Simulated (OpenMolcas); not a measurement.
# Cl, step by step

We compute a series of 9 runs (ROHF/6-31G*, CASSCF(7,4)/6-31G*, CASPT2(7,4)/6-31G*, CASPT2[IPEA 0](7,4)/6-31G*, SC-NEVPT2(7,4)/6-31G*, PC-NEVPT2(7,4)/6-31G*, MC-PDFT[tPBE](7,4)/6-31G*, MC-PDFT[ftPBE](7,4)/6-31G*, and more) of Cl. 

The results are computed with OpenMolcas 26.06.

70 further runs of the same task are left out: 70 set aside as unsound or not needed.

### 1 A single-point energy at ROHF/6-31G(d) (spherical functions) (run 1)

Contents of step1.inp:

```
&GATEWAY
 BasLib
 $CurrDir
 Coord
 1
 angstrom
 Cl       0.000000       0.000000       0.000000
 Basis
 6-31Gs
 Group
 NoSym

&SEWARD

&SCF
 UHF
 Spin
 2
 PrOrbitals
 1 2

&RASSCF
 FileOrb
 $Project.UnaOrb
 Spin
 2
 Nactel
 1 0 0
 Inactive
 8
 Ras2
 1
 OutOrbitals
 Canonical
 OrbListing
 Nothing
```

The basis set 6-31G* is read from a file made from the Basis Set Exchange's data (not shown).

On the command line:

```
$ export MOLCAS_MEM=1860
$ pymolcas step1.inp > step1.log
```

What it wrote:

```text
--- Start Module: gateway ---
[...]
--- Stop Module: gateway /rc=_RC_ALL_IS_WELL_ ---
[...]
      Basis functions           18
[...]
--- Start Module: scf ---
[...]
       Convergence after   8 Iterations
[...]
::    Total SCF energy                               -459.4465087523
[...]
      Total spin, S                                     0.5024915710
[...]
--- Stop Module: scf /rc=_RC_ALL_IS_WELL_ ---
--- Start Module: rasscf ---
[...]
      Number of active orbitals                  1
[...]
      Spin quantum number                      0.5
[...]
      Active orbitals                            1
[...]
      Number of CSFs                             1
[...]
      Number of root(s) required                 1
[...]
      Convergence after  7 iterations
[...]
      printout of CI-coefficients larger than  0.05 for root  1
      energy=    -459.442781
      conf/sym  1     Coeff  Weight
             1  u   1.00000 1.00000
      Natural orbitals and occupation numbers for root  1
      sym 1:   1.000000
      ************************************************************************************************************************
      *                                                    Final results                                                     *
[...]
::    RASSCF root number  1 Total energy:   -459.44278076
[...]
      Total electronic charge=   17.000000
      Total            charge=   -0.000000
[...]
      Dipole Moment (debye):
      Origin of the operator (angstrom)=    0.0000    0.0000    0.0000
                   X= -1.7779E-15               Y=  1.9977E-15               Z= -3.0951E-16           Total=  2.6921E-15
      Quadrupole Moment (debye*angstrom):
[...]
--- Stop Module: rasscf /rc=_RC_ALL_IS_WELL_ ---
[...]
```

It took 3.9 s on 1 thread of Arm Neoverse N1, shared host; peak memory 0.37 GiB.

### 2 The Cl atom: a single-point energy at CASSCF(7,4)/6-31G(d) (spherical functions) (run 2)

Contents of step2.input:

```
>>> EXPORT MOLCAS_PRINT=2
&gateway
baslib=$CurrDir
coord
1
angstrom
Cl       0.000000       0.000000       0.000000
basis=6-31Gs
group=NoSym
&seward
&rasscf
fileorb=$CurrDir/step1.RasOrb
spin=2
nactel=7 0 0
inactive=5
ras2=4
orblisting=Nothing
```

The basis set 6-31G* is read from a file made from the Basis Set Exchange's data (not shown).

Run the same way, it converges to -459.44278 Eh (log not shown).

Runs 3 to 8 aren't shown in full; the table further down has their settings and results.

### 3 The Cl atom: a single-point energy at MRCI(7,4)/6-31G(d) (spherical functions) (run 9)

Contents of step9.inp:

```
&GATEWAY
  BasLib = $CurrDir
  Coord
  1
  angstrom
  Cl       0.000000       0.000000       0.000000
  Basis = 6-31Gs
  Group = NoSym

&SEWARD

&RASSCF
  FileOrb = $CurrDir/step2.RasOrb
  Spin = 2
  Nactel = 7 0 0
  Inactive = 5
  Ras2 = 4
  OrbListing = Nothing

&MOTRA
  LumOrb
  Frozen = 5

&GUGA
  Electrons = 7
  Spin = 2
  Inactive = 0
  Active = 4
  CIAll = 1

&MRCI
  SDCI
```

The basis set 6-31G* is read from a file made from the Basis Set Exchange's data (not shown).

Run the same way, it converges to -459.56276 Eh (log not shown).

### 4 Overview of the runs

```
run                                             level   active rule  inactive  energy (Eh)  dipole moment (D) of the reference  wall time
  1                 ROHF/6-31G* (spherical functions)             –         –  -459.442781                                0.00      3.9 s
  2          CASSCF(7,4)/6-31G* (spherical functions)  full valence         5  -459.442781                                0.00      2.7 s
  3          CASPT2(7,4)/6-31G* (spherical functions)  full valence         5  -459.550467                                0.00      2.8 s
  4  CASPT2[IPEA 0](7,4)/6-31G* (spherical functions)  full valence         5  -459.553541                                0.00      2.9 s
  5       SC-NEVPT2(7,4)/6-31G* (spherical functions)  full valence         5  -459.537353                                0.00      2.8 s
  6       PC-NEVPT2(7,4)/6-31G* (spherical functions)  full valence         5  -459.537854                                0.00      2.9 s
  7   MC-PDFT[tPBE](7,4)/6-31G* (spherical functions)  full valence         5  -459.915802                                0.00      3.3 s
  8  MC-PDFT[ftPBE](7,4)/6-31G* (spherical functions)  full valence         5  -460.005364                                0.00      3.3 s
  9            MRCI(7,4)/6-31G* (spherical functions)  full valence         5  -459.562765                                0.00      3.3 s
```

### 5 Outcome

| quantity | value |
| --- | --- |
| Cl atom, run 9: total energy | -459.56276 Eh |
| Cl atom, run 9: dipole moment (CASSCF density) | 0.00 D |

**Reading.** Below the ROHF energy at the same shape and in the same basis (6-31G*): CASSCF(7,4) +0.0 mEh; CASPT2(7,4) -107.7 mEh; CASPT2[IPEA 0](7,4) -110.8 mEh; SC-NEVPT2(7,4) -94.6 mEh; PC-NEVPT2(7,4) -95.1 mEh; MRCI(7,4) -120.0 mEh. Active-space methods hold only the correlation inside their space unless a perturbation or CI step follows. All runs together took 28 s, the longest 3.9 s.
